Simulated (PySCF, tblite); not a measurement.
# C7H13BO: geometry, infrared bands and NMR shifts

Aim: predict the infrared bands and NMR shifts of C7H13BO (`CB(C)[C@H]1C=COCC1`).

The runs use tblite 0.8.0 and PySCF 2.14.0, with density-fitted response routines of our own; the level of theory stands in each step. All values are computed, except where a source is named. Atoms are numbered from 0 throughout.

### 1 Starting geometry

22 atoms, charge 0, multiplicity 1; geometry from: force field or distance geometry start.

Bonds of the start (Å): C0–B1 1.58, B1–C2 1.62, B1–C3 1.58, C3–C4 1.46, C4–C5 1.34, C5–O6 1.38, O6–C7 1.41, C7–C8 1.52, C8–C3 1.50, C0–H9 1.11, C0–H10 1.12, C0–H11 1.10, C2–H12 1.11, C2–H13 1.12, C2–H14 1.08, C3–H15 1.14, C4–H16 1.10, C5–H17 1.07, C7–H18 1.12, C7–H19 1.11, C8–H20 1.10, C8–H21 1.10.

### 2 Relaxing the molecule with GFN2-xTB

What the job is given:

```
{"job": {"kind": "relax", "xc": "GFN2-xTB", "basis": "xTB"}, "charge": 0, "multiplicity": 1}
C      1.921100     0.964900    -0.875400
B      1.299800    -0.118900     0.087100
C      2.236100    -1.015500     1.061900
C     -0.232900    -0.109200     0.473600
C     -0.729100     1.267200     0.461300
C     -1.906700     1.575500    -0.102600
O     -2.716400     0.621800    -0.680200
C     -2.438300    -0.752300    -0.518100
C     -0.950800    -1.051900    -0.446200
H      1.186700     1.204400    -1.677900
H      2.125400     1.938000    -0.354800
H      2.873700     0.607900    -1.290200
H      2.400500    -0.401200     1.975900
H      1.595300    -1.872000     1.403000
H      3.122000    -1.384100     0.574800
H     -0.350400    -0.494700     1.534800
H     -0.087200     2.033500     0.911000
H     -2.256700     2.589400    -0.115200
H     -2.890700    -1.110100     0.440300
H     -2.851900    -1.346100    -1.359100
H     -0.520300    -1.051800    -1.458000
H     -0.839500    -2.075500    -0.046900
```

Launch:

```bash
OMP_NUM_THREADS=1 python probes_run.py task.json out
```

One launch serves the whole session: the jobs run in the order shown.

Log:

```text
step      E/eV     max force
  0    -731.01166    1.911
  1    -731.22235    1.570
  2    -731.30886    1.072
  3    -731.37370    0.480
  4    -731.41553    0.488
  5    -731.43379    0.421
  6    -731.46590    0.437
  7    -731.48320    0.420
  8    -731.50014    0.283
  9    -731.51236    0.292
 10    -731.52341    0.280
 11    -731.53230    0.305
 12    -731.54118    0.303
 13    -731.55059    0.205
 14    -731.55972    0.192
 15    -731.56707    0.202
 16    -731.57278    0.212
 17    -731.57780    0.181
 18    -731.58240    0.160
 19    -731.58623    0.152
 20    -731.58954    0.172
 21    -731.59285    0.157
 22    -731.59607    0.141
 23    -731.59853    0.090
 24    -731.60007    0.075
 25    -731.60108    0.069
 26    -731.60192    0.074
 27    -731.60259    0.057
 28    -731.60304    0.040
 29    -731.60337    0.036
 30    -731.60366    0.038
 31    -731.60395    0.037
 32    -731.60418    0.030
 33    -731.60433    0.024
 34    -731.60446    0.027
 35    -731.60462    0.034
 36    -731.60480    0.028
 37    -731.60496    0.029
 38    -731.60507    0.025
 39    -731.60517    0.024
 40    -731.60529    0.031
 41    -731.60544    0.039
 42    -731.60557    0.032
 43    -731.60566    0.021
 44    -731.60575    0.024
 45    -731.60585    0.026
 46    -731.60594    0.034
 47    -731.60601    0.027
 48    -731.60605    0.018
 49    -731.60611    0.020
 50    -731.60618    0.025
 51    -731.60627    0.030
 52    -731.60636    0.024
 53    -731.60643    0.024
 54    -731.60652    0.029
 55    -731.60661    0.026
 56    -731.60671    0.026
 57    -731.60680    0.020
 58    -731.60688    0.024
 59    -731.60695    0.021
 60    -731.60703    0.021
 61    -731.60712    0.023
 62    -731.60726    0.034
 63    -731.60747    0.053
 64    -731.60774    0.057
 65    -731.60800    0.047
 66    -731.60820    0.028
 67    -731.60838    0.031
 68    -731.60860    0.047
 69    -731.60886    0.046
 70    -731.60909    0.033
 71    -731.60926    0.032
 72    -731.60938    0.028
 73    -731.60948    0.026
 74    -731.60956    0.020
 75    -731.60962    0.018
 76    -731.60966    0.011
 77    -731.60969    0.012
 78    -731.60972    0.011
 79    -731.60974    0.013
 80    -731.60976    0.011
 81    -731.60979    0.013
 82    -731.60981    0.012
 83    -731.60983    0.010
 84    -731.60986    0.012
 85    -731.60989    0.013
 86    -731.60994    0.017
 87    -731.60999    0.015
 88    -731.61004    0.014
 89    -731.61009    0.015
 90    -731.61013    0.013
 91    -731.61016    0.009
```

Step by step: (not every step is listed)

| step | energy from step 0 (eV) | largest force (eV/Å) |
| --- | --- | --- |
| 0 | 0.0000 | 1.9114 |
| 1 | -0.2107 | 1.5703 |
| 2 | -0.2972 | 1.0716 |
| 3 | -0.3620 | 0.4804 |
| 4 | -0.4039 | 0.4880 |
| 5 | -0.4221 | 0.4210 |
| 6 | -0.4542 | 0.4368 |
| 7 | -0.4715 | 0.4195 |
| 8 | -0.4885 | 0.2834 |
| 15 | -0.5554 | 0.2023 |
| 22 | -0.5844 | 0.1407 |
| 29 | -0.5917 | 0.0361 |
| 36 | -0.5931 | 0.0277 |
| 43 | -0.5940 | 0.0209 |
| 50 | -0.5945 | 0.0253 |
| 57 | -0.5951 | 0.0201 |
| 64 | -0.5961 | 0.0572 |
| 71 | -0.5976 | 0.0320 |
| 78 | -0.5981 | 0.0114 |
| 85 | -0.5982 | 0.0127 |
| 86 | -0.5983 | 0.0165 |
| 87 | -0.5983 | 0.0154 |
| 88 | -0.5984 | 0.0137 |
| 89 | -0.5984 | 0.0152 |
| 90 | -0.5985 | 0.0128 |
| 91 | -0.5985 | 0.0095 |

Distances of close pairs at the start and the end, largest changes first:

| bond | before (Å) | after (Å) | change (Å) |
| --- | --- | --- | --- |
| B1–C2 | 1.622 | 1.575 | -0.047 |
| C3–C4 | 1.463 | 1.506 | +0.042 |
| C3–C8 | 1.500 | 1.541 | +0.041 |
| C3–H15 | 1.135 | 1.099 | -0.037 |
| C2–H13 | 1.123 | 1.088 | -0.034 |
| C0–H10 | 1.122 | 1.091 | -0.031 |
| C0–H9 | 1.114 | 1.088 | -0.026 |
| C2–H12 | 1.113 | 1.091 | -0.022 |

The end geometry stands in the next job.

### 3 Infrared spectrum with GFN2-xTB

What the job is given:

```
{"job": {"kind": "ir", "xc": "GFN2-xTB", "basis": "xTB"}, "charge": 0, "multiplicity": 1}
C      1.967860     0.927162    -0.795484
B      1.343291    -0.067959     0.250146
C      2.243218    -1.094236     1.036045
C     -0.224884    -0.041721     0.545079
C     -0.858751     1.316836     0.406522
C     -2.000377     1.515780    -0.238269
O     -2.784177     0.546680    -0.789396
C     -2.424138    -0.765806    -0.411432
C     -0.913733    -0.981013    -0.464469
H      1.243054     1.325038    -1.501971
H      2.375796     1.784634    -0.258313
H      2.796743     0.499834    -1.355968
H      2.513210    -0.649688     1.995204
H      1.727080    -2.022729     1.272354
H      3.175742    -1.342944     0.535853
H     -0.434043    -0.420060     1.554970
H     -0.336763     2.159686     0.829206
H     -2.435888     2.493232    -0.390092
H     -2.787916    -0.960765     0.607333
H     -2.946505    -1.428228    -1.106737
H     -0.567450    -0.750745    -1.473828
H     -0.681780    -2.023602    -0.247603
```

Log:

```text
mode    cm-1     km/mol
  1     -26.3      0.62
  2      57.1      0.36
  3      74.0      0.96
  4      81.5      1.98
  5     133.6      0.36
  6     207.2      2.80
  7     252.3      0.35
  8     270.3      0.96
  9     354.4      6.93
 10     388.1      2.28
 11     422.6      4.63
 12     494.1      3.02
 13     544.3      1.94
 14     688.2      3.86
 15     691.3      3.79
 16     758.3      2.77
 17     792.0      3.30
 18     839.2     69.52
 19     864.6      8.54
 20     872.9     17.68
 21     881.3     44.51
 22     903.3     13.88
 23     957.9     30.31
 24     986.0      0.82
 25    1004.6     57.31
 26    1030.8     40.98
 27    1089.8     22.38
 28    1114.8     25.18
 29    1133.8    116.39
 30    1170.8    153.77
 31    1179.4     44.00
 32    1217.7     37.43
 33    1229.8     40.01
 34    1253.5     24.72
 35    1274.5      7.49
 36    1314.2      3.75
 37    1327.8     21.40
 38    1341.4     58.84
 39    1382.8     49.51
 40    1390.9     18.10
 41    1468.9      1.05
 42    1474.3      1.79
 43    1480.1      1.01
 44    1485.1      2.37
 45    1487.7      0.82
 46    1498.5      1.27
 47    1713.8     95.40
 48    2879.8      6.61
 49    2885.6    105.41
 50    2965.5     38.98
 51    2984.6     43.33
 52    2991.2      0.59
 53    2993.9     26.13
 54    2997.7     59.19
 55    3025.4     24.73
 56    3028.0     36.64
 57    3035.5     20.81
 58    3040.1     53.85
 59    3069.6     29.41
 60    3101.3     53.14
```

Which atoms move in the most intense modes:

| cm⁻¹ | km/mol | atoms |
| --- | --- | --- |
| 839 | 69.5 | B1 15 %, H12 12 %, H14 11 % |
| 1005 | 57.3 | C5 21 %, C3 15 % |
| 1134 | 116.4 | B1 44 %, H15 22 % |
| 1171 | 153.8 | B1 50 %, C3 14 % |
| 1341 | 58.8 | H18 23 %, H19 17 %, C7 12 %, H17 11 % |
| 1714 | 95.4 | C5 49 %, C4 46 % |
| 2886 | 105.4 | H15 53 %, H18 39 % |
| 2998 | 59.2 | H21 74 %, H20 12 % |

### 4 NMR shieldings: PBE0/pcSseg-1

Settings changed since step 3:

```diff
@@ -1,2 +1,2 @@
-{"job": {"kind": "ir", "xc": "GFN2-xTB", "basis": "xTB"}, "charge": 0, "multiplicity": 1}
+{"job": {"kind": "nmr", "xc": "PBE0", "basis": "pcSseg-1"}, "charge": 0, "multiplicity": 1}
 C      1.967860     0.927162    -0.795484
```

Level: GIAO PBE0/pcSseg-1 NMR shielding, non-relativistic, gas phase.

Log:

```text
coarse grid: 17840 points
cycle   1  E = -373.9749807195  dE =  1.126e+00  |g| = 6.505e-01  |ddm| = 4.122e+00
cycle   2  E = -373.9431595804  dE =  3.182e-02  |g| = 7.804e-01  |ddm| = 1.205e+00
cycle   3  E = -374.0713030440  dE = -1.281e-01  |g| = 1.042e-01  |ddm| = 6.927e-01
cycle   4  E = -374.0729671250  dE = -1.664e-03  |g| = 4.064e-02  |ddm| = 9.152e-02
cycle   5  E = -374.0732807920  dE = -3.137e-04  |g| = 1.299e-02  |ddm| = 4.270e-02
cycle   6  E = -374.0733139726  dE = -3.318e-05  |g| = 5.606e-03  |ddm| = 1.613e-02
cycle   7  E = -374.0733216728  dE = -7.700e-06  |g| = 4.595e-04  |ddm| = 4.859e-03
final grid: 170712 points
cycle   8  E = -374.1349452357  dE = -5.189e-05  |g| = 1.280e-02  |ddm| = 3.994e-02
cycle   9  E = -374.1349097976  dE =  3.544e-05  |g| = 1.873e-02  |ddm| = 2.240e-02
cycle  10  E = -374.1349783608  dE = -6.856e-05  |g| = 2.625e-03  |ddm| = 1.479e-02
cycle  11  E = -374.1349799305  dE = -1.570e-06  |g| = 2.834e-04  |ddm| = 2.449e-03
cycle  12  E = -374.1349799426  dE = -1.214e-08  |g| = 1.655e-04  |ddm| = 3.492e-04
cycle  13  E = -374.1349799492  dE = -6.536e-09  |g| = 2.820e-05  |ddm| = 1.606e-04
cycle  14  E = -374.1349799494  dE = -1.796e-10  |g| = 8.343e-06  |ddm| = 3.434e-05
converged SCF energy = -374.1349799494

GIAO shielding tensors (ppm)
atom      isotropic    diamagn.    paramagn.     s11        s22        s33       span
  0 C      174.765     253.149     -78.384    155.652    179.182    189.459     33.807
  1 B       10.816     188.024    -177.208    -47.097    -38.973    118.519    165.616
  2 C      171.573     252.769     -81.196    153.292    173.765    187.661     34.369
  3 C      150.504     250.297     -99.793    134.917    142.292    174.303     39.387
  4 C       77.676     259.084    -181.408    -24.790     92.692    165.126    189.916
  5 C       35.645     249.366    -213.721    -69.891     65.938    110.888    180.778
  6 O      221.794     395.007    -173.213    115.758    218.473    331.152    215.394
  7 C      118.234     245.986    -127.752     94.244    109.476    150.983     56.739
  8 C      162.504     250.930     -88.426    153.056    161.908    172.548     19.492
  9 H       30.453      32.804      -2.352     25.975     31.306     34.077      8.101
 10 H       31.271      30.134       1.138     27.057     29.491     37.266     10.209
 11 H       30.784      30.457       0.328     26.977     28.953     36.423      9.446
 12 H       31.134      29.846       1.289     27.401     29.084     36.919      9.518
 13 H       30.683      32.053      -1.371     26.763     30.594     34.691      7.929
 14 H       30.658      30.155       0.503     26.781     29.316     35.876      9.095
 15 H       29.314      34.156      -4.842     25.039     28.298     34.604      9.564
 16 H       26.989      34.047      -7.057     24.717     27.007     29.243      4.526
 17 H       25.035      29.330      -4.294     22.014     25.438     27.654      5.641
 18 H       27.768      30.009      -2.241     22.876     27.261     33.167     10.291
 19 H       27.285      28.606      -1.321     22.657     26.925     32.273      9.617
 20 H       30.469      33.362      -2.893     26.113     30.125     35.169      9.055
 21 H       30.425      32.760      -2.335     25.223     29.602     36.450     11.227
```

Run time: 56 s. Hardware: 1 thread of Arm Neoverse V2, shared host; peak memory 1.1 GiB.

The references, computed at this level on geometries of the same kind, shield at (ppm): 1H TMS 31.72, 13C TMS 186.9, 17O H2O 336.1, 11B BF3·OEt2 100.1. Their shielding less the atom's gives the shift. The references are single molecules in the gas phase, so shifts against H2O, NH3, PH3, H3PO4 or CFCl3 are not on the usual liquid scales and can be off by tens of ppm. Atoms listed in one row are averaged.

| atoms | environment | σ (ppm) | δ (ppm) | δ scaled to CDCl3 |
| --- | --- | --- | --- | --- |
| C5 | alkene carbon bearing oxygen | 35.6 | 151.3 | 145.7 |
| C4 | β carbon of an enol-ether or enamine type C=C | 77.7 | 109.2 | 104.7 |
| C7 | sp3 CH2 bonded to O | 118.2 | 68.7 | 65.1 |
| C3 | allylic sp3 CH bonded to B | 150.5 | 36.4 | 33.6 |
| C8 | sp3 CH2 in a ring | 162.5 | 24.4 | 21.9 |
| C0, C2 | methyl carbon bonded to B | 173.2 | 13.8 | 11.5 |
| H17 | hydrogen on an alkene carbon bearing oxygen | 25.04 | 6.68 | 6.40 |
| H16 | hydrogen on a β carbon of an enol-ether or enamine type C=C | 26.99 | 4.73 | 4.56 |
| H19 | hydrogen on an sp3 CH2 bonded to O | 27.29 | 4.43 | 4.28 |
| H18 | hydrogen on an sp3 CH2 bonded to O | 27.77 | 3.95 | 3.83 |
| H15 | hydrogen on an allylic sp3 CH bonded to B | 29.31 | 2.40 | 2.37 |
| H21 | hydrogen on an sp3 CH2 in a ring | 30.42 | 1.29 | 1.32 |
| H20 | hydrogen on an sp3 CH2 in a ring | 30.47 | 1.25 | 1.28 |
| H9, H10, H11, H12, H13, H14 | hydrogen on a methyl carbon bonded to B | 30.83 | 0.89 | 0.94 |
| B1 | boron bonded to 3 C | 10.8 | 89.3 | – |
| O6 | ether oxygen | 221.8 | 114.3 | – |

The scaled column applies a straight-line fit of computed shieldings to shifts measured in CDCl3 (root-mean-square error 0.16 ppm for H, 1.9 ppm for C).

Charges from the same density, by scheme (e):

| atoms | Mulliken | IAO | Hirshfeld | ESP fit |
| --- | --- | --- | --- | --- |
| C0, C2 | -0.50 | -0.58 | -0.20 | -0.69 |
| B1 | 0.47 | 0.35 | 0.21 | 0.53 |
| C3 | -0.42 | -0.25 | -0.10 | 0.36 |
| C4 | -0.22 | -0.25 | -0.09 | -0.64 |
| C5 | 0.19 | 0.03 | 0.01 | 0.18 |
| O6 | -0.47 | -0.34 | -0.12 | -0.37 |
| C7 | 0.11 | -0.05 | 0.01 | 0.16 |
| C8 | -0.27 | -0.26 | -0.07 | -0.19 |

Mayer bond orders: C0–B1 1.08, B1–C2 1.06, B1–C3 0.91, C3–C4 1.02, C4–C5 1.84, C5–O6 1.03, O6–C7 0.91, C7–C8 1.04, C8–C3 1.02.

Ring of atoms C3, C4, C5, O6, C7, C8: NICS(0) -1.3, NICS(1) -1.8, NICS(1)zz 1.2 ppm (means of both faces).

The fields below are evaluated on a grid from the run's orbitals.

Frontier orbitals at PBE0/pcSseg-1, with the share of their density that lies nearest to each atom:

| orbital | energy (eV) | lies on |
| --- | --- | --- |
| HOMO | -6.25 | C4 32 %; O6 24 %; C5 20 % |
| LUMO | -0.44 | B1 55 %; H10, H12 about 7 % each |

ELF in a plane through or near 7 of the atoms.

Values, 10 rows by 14 columns:
```
0.00 0.00 0.00 0.00 0.00 0.00 0.00 0.00 0.00 0.00 0.00 0.00 0.00 0.00
0.00 0.00 0.00 0.00 0.00 0.00 0.00 0.00 0.00 0.00 0.03 0.00 0.00 0.00
0.00 0.00 0.00 0.15 0.97 0.63 0.01 0.21 0.05 0.68 1.00 0.73 0.00 0.00
0.00 0.00 0.00 0.14 0.90 0.46 0.02 0.73 0.63 0.44 0.94 0.06 0.00 0.00
0.00 0.00 0.00 0.01 0.12 0.34 0.33 0.76 0.34 0.51 0.53 0.34 0.02 0.00
0.00 0.00 0.07 0.30 0.71 0.47 0.92 0.84 0.34 0.06 0.22 0.30 0.01 0.00
0.00 0.00 0.22 0.62 0.23 0.51 0.10 0.41 0.10 0.87 0.99 0.19 0.00 0.00
0.00 0.00 0.03 0.16 0.99 0.99 0.01 0.02 0.02 0.42 0.90 0.10 0.00 0.00
0.00 0.00 0.00 0.01 0.41 0.30 0.00 0.00 0.00 0.00 0.00 0.00 0.00 0.00
0.00 0.00 0.00 0.00 0.00 0.00 0.00 0.00 0.00 0.00 0.00 0.00 0.00 0.00
```
The map spans 11.9 Å across and 9.6 Å up, centred on the molecule. Atoms in the plane (x, y in Å): C2 (-2.5, -1.0), C3 (0.1, -0.2), C4 (0.9, 1.1), C5 (2.1, 1.3), H13 (-2.1, -2.0), H17 (2.7, 2.2), H18 (2.6, -1.4).

log10 of the density (e/Å³) in the same plane.

Ten even steps from ' ' (-4.0) to '@' (1.5):
```
                                                        
                                                        
              ......................::::::::..          
            ..::----::::::::::::::----====--::..        
          ..::========------========++****++--::..      
          ::--==++++++======++++++++**####++==::..      
        ..::--==++++++====++**############++==--..      
        ..::--==++++++++++++**######@@%%**++==--::      
        ..::--==++++++++++**############****++==::      
      ::----==++++******########************++==::      
    ..::--==++**********####@@##**++++****++++==::      
    ..--==++**##%%##******####****++******++==--..      
    ..--==++**##%%##**++++++****++++**####++==--..      
    ..::==++****####**++====++++==++**##**++==::..      
      ::----==++**##**==------==--====++++==--::..      
      ..::----==++++++==::::----------------::..        
          ..::--------::....................            
            ....::::....                                
                                                        
                                                        
```
The map spans 11.9 Å across and 9.6 Å up, centred on the molecule. Atoms in the plane (x, y in Å): C2 (-2.5, -1.0), C3 (0.1, -0.2), C4 (0.9, 1.1), C5 (2.1, 1.3), H13 (-2.1, -2.0), H17 (2.7, 2.2), H18 (2.6, -1.4).

On the surface of density 0.002 e/bohr³ the electrostatic potential runs from -1.29 V near O6 to 0.96 V near B1.

### 5 What came out

```
                                                               quantity                                               value
                              strongest single infrared mode (GFN2-xTB)                               1171 cm⁻¹, 154 km/mol
                                           zero-point energy (GFN2-xTB)                                      116.6 kcal/mol
13C shifts against TMS (PBE0/pcSseg-1, means over atoms taken as alike)            151.3, 109.2, 68.7, 36.4, 24.4, 13.8 ppm
 1H shifts against TMS (PBE0/pcSseg-1, means over atoms taken as alike)  6.68, 4.73, 4.43, 3.95, 2.40, 1.29, 1.25, 0.89 ppm
                            11B shifts against BF3·OEt2 (PBE0/pcSseg-1)                                            89.3 ppm
                                 17O shifts against H2O (PBE0/pcSseg-1)                                           114.3 ppm
                                  surface potential, least and greatest                                  -1.29 V and 0.96 V
```

In words: The optimisation took 91 steps and gained 0.598 eV; among the close pairs (by a distance rule), B1–C2 changed most, from 1.622 to 1.575 Å. The lowest mode is imaginary (26i cm⁻¹), so the xTB geometry is not a minimum. Unscaled tight-binding wavenumbers are off by several per cent, some by more. Its intensities can rank the bands wrongly. C5 (alkene carbon bearing oxygen) lies farthest downfield among carbon, at 151.3 ppm; an sp2 carbon further deshielded by the attached heteroatom. The most deshielded hydrogen is H17 (hydrogen on an alkene carbon bearing oxygen), at 6.68 ppm: attached to an sp2 carbon and in the plane of the double bond. At PBE0/pcSseg-1: Shielding is most anisotropic at O6 (span 215 ppm, paramagnetic term -173 ppm). By nearest atom (PBE0/pcSseg-1), the HOMO sits on C4 32 %; O6 24 % and the LUMO on B1 55 %; H10, H12 about 7 % each.
